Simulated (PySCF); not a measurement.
**One shape, several levels: CH5BrGa− (SMILES [CH3][GaH2-][Br])**

Wanted: a comparison of 5 runs (HF/def2-SVP, B3LYP/6-31G*, PBE0/def2-SVP, B3LYP/def2-SVPD) of CH5BrGa−. Input form: a Python script.

The calculation is run with PySCF 2.14.0.

### Step 1. The structure to begin with

CH5BrGa− has 8 atoms, charge -1, and is taken as a singlet. As SMILES, `[CH3][GaH2-][Br]`. Geometry: a GFN2-xTB relaxation, a rough one for these elements and not checked as a minimum.

Bond lengths: C1–Ga2 2.026 Å, Ga2–Br3 2.309 Å, C1–H4 1.100 Å, C1–H5 1.101 Å, C1–H6 1.097 Å, Ga2–H7 1.566 Å, Ga2–H8 1.566 Å. Some angles: C1–Ga2–Br3 107.9°, C1–Ga2–H7 114.9°, C1–Ga2–H8 114.9°, Br3–Ga2–H7 104.5°, Br3–Ga2–H8 104.5°, Ga2–C1–H4 112.5°, Ga2–C1–H5 112.5°, Ga2–C1–H6 113.1°, H7–Ga2–H8 109.0°, H4–C1–H5 105.9°.

### Step 2. Energy and gradient at HF/def2-SVP (run 1)

File job.py:

```python
# [CH3][GaH2-][Br]
import pyscf.grad
from pyscf import gto

system = gto.M(
    atom='''
C       -0.566610       0.917070      -0.280660
Ga       0.363250      -0.849870       0.062660
Br       1.754980      -0.576180       1.884670
H        0.142600       1.734790      -0.478920
H       -1.175510       1.246180       0.574930
H       -1.244790       0.886850      -1.142880
H        1.312560      -1.330870      -1.086760
H       -0.586460      -2.027950       0.466970
''',
    charge=-1,
    verbose=4,
    max_memory=1860,
    basis='def2-svp',
)

myscf = system.RHF()
myscf.conv_tol = 1e-10
myscf.kernel()
if not myscf.converged:
    myscf = myscf.newton().run(myscf.mo_coeff, myscf.mo_occ)

e_tot = myscf.e_tot
print('E(%s) = %.9f' % ('HF', e_tot))
grad = myscf.Gradients().kernel()
myscf.analyze()
```

Launch:

```sh
$ OMP_NUM_THREADS=1 python job.py
```

What it wrote:

```text
PySCF version 2.14.0

[... 80 lines left out ...]
Two-electron Coulomb Energy =         2378.996282588133909
[... 14 lines left out ...]
MO #12  energy= -9.60025730231784  occ= 2
[... 12 lines left out ...]
MO #25  energy= -0.981260893276404 occ= 2
[... 12 lines left out ...]
MO #38  energy= -0.18791221985161  occ= 2
[... 12 lines left out ...]
MO #51  energy= 0.680978530850991  occ= 0
[... 12 lines left out ...]
MO #64  energy= 1.07191695530506   occ= 0
[... 12 lines left out ...]
MO #77  energy= 1.99100803330211   occ= 0
[... 12 lines left out ...]
MO #90  energy= 2.72176745845956   occ= 0
[... 12 lines left out ...]
MO #103 energy= 4.37263696469002   occ= 0
[... 115 lines left out ...]
WARN: System has nonzero charge -1; the dipole moment is origin-dependent.
Location of origin: [0. 0. 0.]

Dipole moment(X, Y, Z, Debye): -3.92034,  3.69569, -3.12869
```

Run time: 38 s. Hardware: 1 thread of Intel Xeon at 2.50GHz (Skylake/Cascade Lake), shared host; peak memory 0.23 GiB.

### Step 3. Energy and forces at B3LYP/6-31G(d) (spherical functions) (run 2)

File calc.py:

```python
from pyscf import gto, dft

mol = gto.M(
    atom=[
    ('C', (-0.566610, 0.917070, -0.280660)),
    ('Ga', (0.363250, -0.849870, 0.062660)),
    ('Br', (1.754980, -0.576180, 1.884670)),
    ('H', (0.142600, 1.734790, -0.478920)),
    ('H', (-1.175510, 1.246180, 0.574930)),
    ('H', (-1.244790, 0.886850, -1.142880)),
    ('H', (1.312560, -1.330870, -1.086760)),
    ('H', (-0.586460, -2.027950, 0.466970)),
],
    basis='6-31g*',
    charge=-1,
    spin=0,
    max_memory=1860,
    verbose=3,
)

mf = dft.RKS(mol)
mf.xc = 'b3lyp'
mf.conv_tol = 1e-10
mf.grids.level = 5
mf.kernel()
if not mf.converged:
    mf = mf.newton().run(mf.mo_coeff, mf.mo_occ)

energy = mf.e_tot
print('Final energy', energy)
grad = mf.nuc_grad_method().kernel()
mf.analyze()
```

Launch:

```sh
$ OMP_NUM_THREADS=1 python calc.py
```

What it wrote:

```text
converged SCF energy = -4539.711958478
Final energy -4539.711958477996
[... 19 lines left out ...]
MO #11  energy= -9.98075864084499  occ= 2
[... 10 lines left out ...]
MO #22  energy= -2.40208664909231  occ= 2
[... 10 lines left out ...]
MO #33  energy= -0.216900859454268 occ= 2
[... 10 lines left out ...]
MO #44  energy= 0.29000457672893   occ= 0
[... 10 lines left out ...]
MO #55  energy= 0.59464155029847   occ= 0
[... 10 lines left out ...]
MO #66  energy= 0.99271992919192   occ= 0
[... 10 lines left out ...]
MO #77  energy= 2.44298812168522   occ= 0
[... 10 lines left out ...]
MO #88  energy= 5.12269148070905   occ= 0
[... 10 lines left out ...]
WARN: System has nonzero charge -1; the dipole moment is origin-dependent.
Location of origin: [0. 0. 0.]

Dipole moment(X, Y, Z, Debye): -4.11404,  3.71703, -3.35635
```

Run time: 85 s. Hardware: 1 thread of Intel Xeon at 2.50GHz (Skylake/Cascade Lake), shared host; peak memory 0.86 GiB.

Run 3 isn't shown in full; the table further down has it.

### Step 4. Energy and forces at PBE0/def2-SVP (run 4)

File input.py:

```python
from pyscf import gto, dft

mol = gto.M(
    atom='''
C     -0.566610     0.917070    -0.280660
Ga     0.363250    -0.849870     0.062660
Br     1.754980    -0.576180     1.884670
H      0.142600     1.734790    -0.478920
H     -1.175510     1.246180     0.574930
H     -1.244790     0.886850    -1.142880
H      1.312560    -1.330870    -1.086760
H     -0.586460    -2.027950     0.466970
''',
    max_memory=1860,
    charge=-1,
    verbose=3,
    basis='def2-svp',
)

ks = dft.RKS(mol)
ks.xc = 'pbe0'
ks.grids.level = 5
ks.conv_tol = 1e-10
ks.kernel()
if not ks.converged:
    ks = ks.newton().run(ks.mo_coeff, ks.mo_occ)

e_final = ks.e_tot
print(f'total energy: {e_final:.8f} hartree')
grad = ks.nuc_grad_method().kernel()
ks.analyze()
```

Launch:

```sh
$ OMP_NUM_THREADS=1 python input.py
```

What it wrote:

```text
converged SCF energy = -4539.02907579953
[... 16 lines left out ...]
MO #7   energy= -45.8055522491301  occ= 2
[... 11 lines left out ...]
MO #19  energy= -3.59677805945009  occ= 2
[... 11 lines left out ...]
MO #31  energy= -0.509021240364977 occ= 2
[... 11 lines left out ...]
MO #43  energy= 0.290673255007401  occ= 0
[... 11 lines left out ...]
MO #55  energy= 0.647900473004143  occ= 0
[... 11 lines left out ...]
MO #67  energy= 0.950835091098553  occ= 0
[... 11 lines left out ...]
MO #79  energy= 1.8303991695162    occ= 0
[... 11 lines left out ...]
MO #91  energy= 2.50985777734591   occ= 0
[... 11 lines left out ...]
MO #103 energy= 3.91567977489952   occ= 0
[... 10 lines left out ...]
WARN: System has nonzero charge -1; the dipole moment is origin-dependent.
Location of origin: [0. 0. 0.]

Dipole moment(X, Y, Z, Debye): -3.85455,  3.70875, -3.04255
```

Wall time 2.3 min (1 thread of Intel Xeon at 2.50GHz (Skylake/Cascade Lake), shared host); peak memory 1 GiB.

### Step 5. Energy and forces at B3LYP/def2-SVPD (run 5)

File calc.py:

```python
# [CH3][GaH2-][Br]
import pyscf.grad
from pyscf import gto, dft

molecule = gto.Mole()
molecule.atom = '''
C     -0.566610     0.917070    -0.280660
Ga     0.363250    -0.849870     0.062660
Br     1.754980    -0.576180     1.884670
H      0.142600     1.734790    -0.478920
H     -1.175510     1.246180     0.574930
H     -1.244790     0.886850    -1.142880
H      1.312560    -1.330870    -1.086760
H     -0.586460    -2.027950     0.466970
'''
molecule.max_memory = 1860
molecule.basis = 'def2-svpd'
molecule.charge = -1
molecule.verbose = 4
molecule.build()

myscf = dft.RKS(molecule, xc='b3lyp')
myscf.grids.level = 5
myscf.conv_tol = 1e-10
myscf.kernel()
if not myscf.converged:
    myscf = myscf.newton().run(myscf.mo_coeff, myscf.mo_occ)

e_final = myscf.e_tot
print('E = %.10f Eh' % e_final)
grad = myscf.Gradients().kernel()
myscf.analyze()
```

Launch:

```sh
$ OMP_NUM_THREADS=1 python calc.py
```

What it wrote:

```text
PySCF version 2.14.0

[... 101 lines left out ...]
MO #3   energy= -62.2661270988641  occ= 2
[... 16 lines left out ...]
MO #20  energy= -2.42680791909889  occ= 2
[... 16 lines left out ...]
MO #37  energy= -0.126428931772512 occ= 2
[... 16 lines left out ...]
MO #54  energy= 0.294463904565788  occ= 0
[... 16 lines left out ...]
MO #71  energy= 0.503425286351636  occ= 0
[... 16 lines left out ...]
MO #88  energy= 0.801310782904534  occ= 0
[... 16 lines left out ...]
MO #105 energy= 1.1995398372536    occ= 0
[... 16 lines left out ...]
MO #122 energy= 2.16800019468911   occ= 0
[... 16 lines left out ...]
MO #139 energy= 3.92491434413728   occ= 0
[... 151 lines left out ...]
WARN: System has nonzero charge -1; the dipole moment is origin-dependent.
Location of origin: [0. 0. 0.]

Dipole moment(X, Y, Z, Debye): -4.01561,  3.52803, -3.32093
```

Run time: 2.6 min. Hardware: 1 thread of Intel Xeon at 2.50GHz (Skylake/Cascade Lake), shared host; peak memory 1.5 GiB.

### Step 6. Overview of the runs

```tsv
run	level	integration grid	Cartesian functions	energy (Eh)	HOMO energy (eV)	LUMO energy (eV)	HOMO–LUMO gap (eV)	wall time
1	HF/def2-SVP	–	no	-4535.932181	-4.98	8.46	13.44	38 s
2	B3LYP/6-31G* (spherical functions)	5	no	-4539.711958	-1.82	5.18	7.00	85 s
3	B3LYP/6-31G* (Cartesian functions)	5	yes	-4539.726228	-1.83	5.15	6.98	86 s
4	PBE0/def2-SVP	5	no	-4539.029076	-1.97	5.91	7.88	2.3 min
5	B3LYP/def2-SVPD	5	no	-4539.730080	-2.15	3.63	5.78	2.6 min
```

### Step 7. Summary of results

```
                                                    quantity           value
                                         run 5: total energy  -4539.73008 Eh
                                          run 5: HOMO energy        -2.15 eV
                                          run 5: LUMO energy         3.63 eV
run 5: HOMO–LUMO gap (to an unbound level, set by the basis)         5.78 eV
                             run 5: largest force on an atom      2.042 eV/Å
```

What this shows: The HOMO–LUMO gap runs from 5.78 eV (B3LYP/def2-SVPD) to 13.44 eV (HF/def2-SVP). The two ends differ in method and basis. The empty levels of an anion lie above zero and hang on the basis. Totals of different functionals can't be ranked against each other. All runs together took 8.5 min, the longest 2.6 min.
